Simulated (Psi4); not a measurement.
# U-wB97X-D/def2-TZVP (density fitting, sweep point 3) run of C2HF2Ge (SMILES C#[C][Ge]([F])[F])

What is the vertical doublet–quartet gap of C2HF2Ge at U-wB97X-D/def2-TZVP (density fitting, sweep point 3)? 

Program for the calculation: Psi4 1.11.

### 1 The molecule

C2HF2Ge has 6 atoms, charge 0, and is taken as a doublet. SMILES: `C#[C][Ge]([F])[F]`. The coordinates come from a PBE0-D4/def2-TZVP relaxation.

Bond lengths: C1–C2 1.206 Å, C2–Ge3 1.892 Å, Ge3–F4 1.728 Å, Ge3–F5 1.728 Å, C1–H6 1.067 Å. Angles: C1–C2–Ge3 171.1°, C2–Ge3–F4 108.5°, C2–Ge3–F5 108.5°, F4–Ge3–F5 104.7°, C2–C1–H6 178.2°.

### 2 A single-point energy at U-wB97X-D/def2-TZVP (density fitting, sweep point 3)

Input file calc.inp:

```
memory 1.6 GB

molecule {
  0 2
  C     -0.190100     0.518400     1.692900
  C     -0.131400     0.204200     0.530300
  Ge    -0.289600    -0.139700    -1.323100
  F     -0.276600    -1.850600    -1.565100
  F      1.142900     0.424100    -2.108200
  H     -0.213200     0.779700     2.727000
  symmetry c1
}

set globals {
  basis def2-TZVP
  reference uks
  puream true
  scf_type df
  dft_radial_points 99
  dft_spherical_points 590
  maxiter 100
}

result, w = energy("wb97x-d", return_wfn=True)
```

Launch:

```console
$ psi4 -i calc.inp -o calc.out -n 1
```

calc.out:

```text
[...]
  Running in c1 symmetry.
[...]
  Nuclear repulsion =  338.439495053189944
[...]
  Multiplicity = 2
[...]
  Nalpha       = 32
  Nbeta        = 31
[...]
    Number of basis functions: 178
[...]
   @DF-UKS iter   1: -2352.27654527361665   -2.91679e+00   1.63830e-02 ADIIS/DIIS
[...]
   @DF-UKS iter  10: -2353.56409790127100   -2.13129e-07   6.38142e-07 DIIS
[...]
   @S^2 Observed:                7.525029288E-01
[...]
    Orbital Energies [Eh]
    ---------------------
    Alpha Occupied:
       1A   -399.069929     2A    -50.014667     3A    -44.513618
       4A    -44.512319     5A    -44.511923     6A    -24.801238
       7A    -24.801209     8A    -10.329563     9A    -10.318362
      10A     -6.405992    11A     -4.571679    12A     -4.569738
      13A     -4.568128    14A     -1.400510    15A     -1.391309
      16A     -1.382175    17A     -1.380555    18A     -1.380148
      19A     -1.276867    20A     -1.252578    21A     -0.883888
      22A     -0.707899    23A     -0.649427    24A     -0.568951
      25A     -0.567829    26A     -0.537798    27A     -0.513230
      28A     -0.505851    29A     -0.500802    30A     -0.417319
      31A     -0.409912    32A     -0.343524
[...]
  @DF-UKS Final Energy: -2353.56409790127100
   => Energetics <=
    Nuclear Repulsion Energy =            338.4394950531899440
    One-Electron Energy =               -3950.2690895898722374
    Two-Electron Energy =                1340.0358424904111416
    DFT Exchange-Correlation Energy =     -81.7690968019830677
    Empirical Dispersion Energy =          -0.0012490530168007
    VV10 Nonlocal Energy =                  0.0000000000000000
    Total Energy =                      -2353.5640979012705429
[...]
 Multipole Moments:
 ------------------------------------------------------------------------------------
     Multipole            Electronic (a.u.)      Nuclear  (a.u.)        Total (a.u.)
 ------------------------------------------------------------------------------------
 L = 1.  Multiply by 2.5417464519 to convert [e a0] to [Debye]
 Dipole X            :         -1.6569043            1.0174442           -0.6394601
 Dipole Y            :         -0.6775840            1.2773611            0.5997771
 Dipole Z            :         -7.1657994            8.0078096            0.8420102
 Magnitude           :                                                    1.2155751
[...]
```

It took 51 s on 1 thread of Intel Xeon Platinum 8259CL at 2.50GHz (Skylake/Cascade Lake), shared host; peak memory 1.2 GiB.

### 3 The quartet

Input file input.dat:

```
memory 1.6 GB

molecule {
  0 4
  C     -0.190100     0.518400     1.692900
  C     -0.131400     0.204200     0.530300
  Ge    -0.289600    -0.139700    -1.323100
  F     -0.276600    -1.850600    -1.565100
  F      1.142900     0.424100    -2.108200
  H     -0.213200     0.779700     2.727000
  symmetry c1
}

set globals {
  basis                def2-TZVP
  reference            uks
  puream               true
  scf_type             df
  dft_radial_points    99
  dft_spherical_points 590
  maxiter              100
}

e_tot = energy("wb97x-d")
print_variables()
```

Launch:

```console
$ psi4 -i input.dat -o output.dat -n 1
```

output.dat:

```text
[...]
  Running in c1 symmetry.
[...]
  Nuclear repulsion =  338.439495053189944
[...]
  Multiplicity = 4
[...]
  Nalpha       = 33
  Nbeta        = 30
[...]
    Number of basis functions: 178
[...]
   @DF-UKS iter   1: -2351.97576039727346   -2.61601e+00   1.66028e-02 ADIIS/DIIS
[...]
   @DF-UKS iter  11: -2353.37234603359684   -2.70011e-07   6.72400e-07 DIIS
[...]
   @S^2 Observed:                3.759075572E+00
[...]
    Orbital Energies [Eh]
    ---------------------
    Alpha Occupied:
       1A   -399.055392     2A    -50.000038     3A    -44.499188
       4A    -44.497460     5A    -44.497356     6A    -24.791098
       7A    -24.791060     8A    -10.356378     9A    -10.348507
      10A     -6.391893    11A     -4.558203    12A     -4.554868
      13A     -4.554325    14A     -1.386977    15A     -1.377603
      16A     -1.368874    17A     -1.366597    18A     -1.366029
      19A     -1.267760    20A     -1.243238    21A     -0.947576
      22A     -0.718486    23A     -0.661589    24A     -0.573656
      25A     -0.562146    26A     -0.529565    27A     -0.508939
      28A     -0.503769    29A     -0.496143    30A     -0.489853
      31A     -0.452181    32A     -0.342473    33A     -0.215523
[...]
  @DF-UKS Final Energy: -2353.37234603359684
   => Energetics <=
    Nuclear Repulsion Energy =            338.4394950531899440
    One-Electron Energy =               -3950.3303270349997547
    Two-Electron Energy =                1340.3165351264726723
    DFT Exchange-Correlation Energy =     -81.7968001252435783
    Empirical Dispersion Energy =          -0.0012490530168007
    VV10 Nonlocal Energy =                  0.0000000000000000
    Total Energy =                      -2353.3723460335968412
[...]
 Multipole Moments:
 ------------------------------------------------------------------------------------
     Multipole            Electronic (a.u.)      Nuclear  (a.u.)        Total (a.u.)
 ------------------------------------------------------------------------------------
 L = 1.  Multiply by 2.5417464519 to convert [e a0] to [Debye]
 Dipole X            :         -1.6237024            1.0174442           -0.6062583
 Dipole Y            :         -0.6396891            1.2773611            0.6376719
 Dipole Z            :         -6.9202210            8.0078096            1.0875885
 Magnitude           :                                                    1.3989365
[...]
```

It took 54 s on 1 thread of Intel Xeon Platinum 8259CL at 2.50GHz (Skylake/Cascade Lake), shared host; peak memory 1.2 GiB.

### 4 Outcome

At U-wB97X-D/def2-TZVP (density fitting, sweep point 3):

| quantity | value |
| --- | --- |
| doublet: total energy | -2353.56410 Eh |
| doublet: dipole moment | 3.09 D |
| doublet: HOMO energy (highest over α and β) | -9.35 eV |
| doublet: LUMO energy (lowest over α and β) | -2.78 eV |
| doublet: dispersion energy | -3.28 kJ/mol |
| doublet: ⟨S²⟩ | 0.753 |
| quartet: total energy | -2353.37235 Eh |
| quartet: dipole moment | 3.56 D |
| quartet: HOMO energy (highest over α and β) | -5.86 eV |
| quartet: LUMO energy (lowest over α and β) | -4.06 eV |
| quartet: dispersion energy | -3.28 kJ/mol |
| quartet: ⟨S²⟩ | 3.759 |
| vertical energy of the quartet above the doublet | 5.218 eV |

**Reading.** At this shape the quartet lies 5.22 eV (503 kJ/mol) above the doublet.
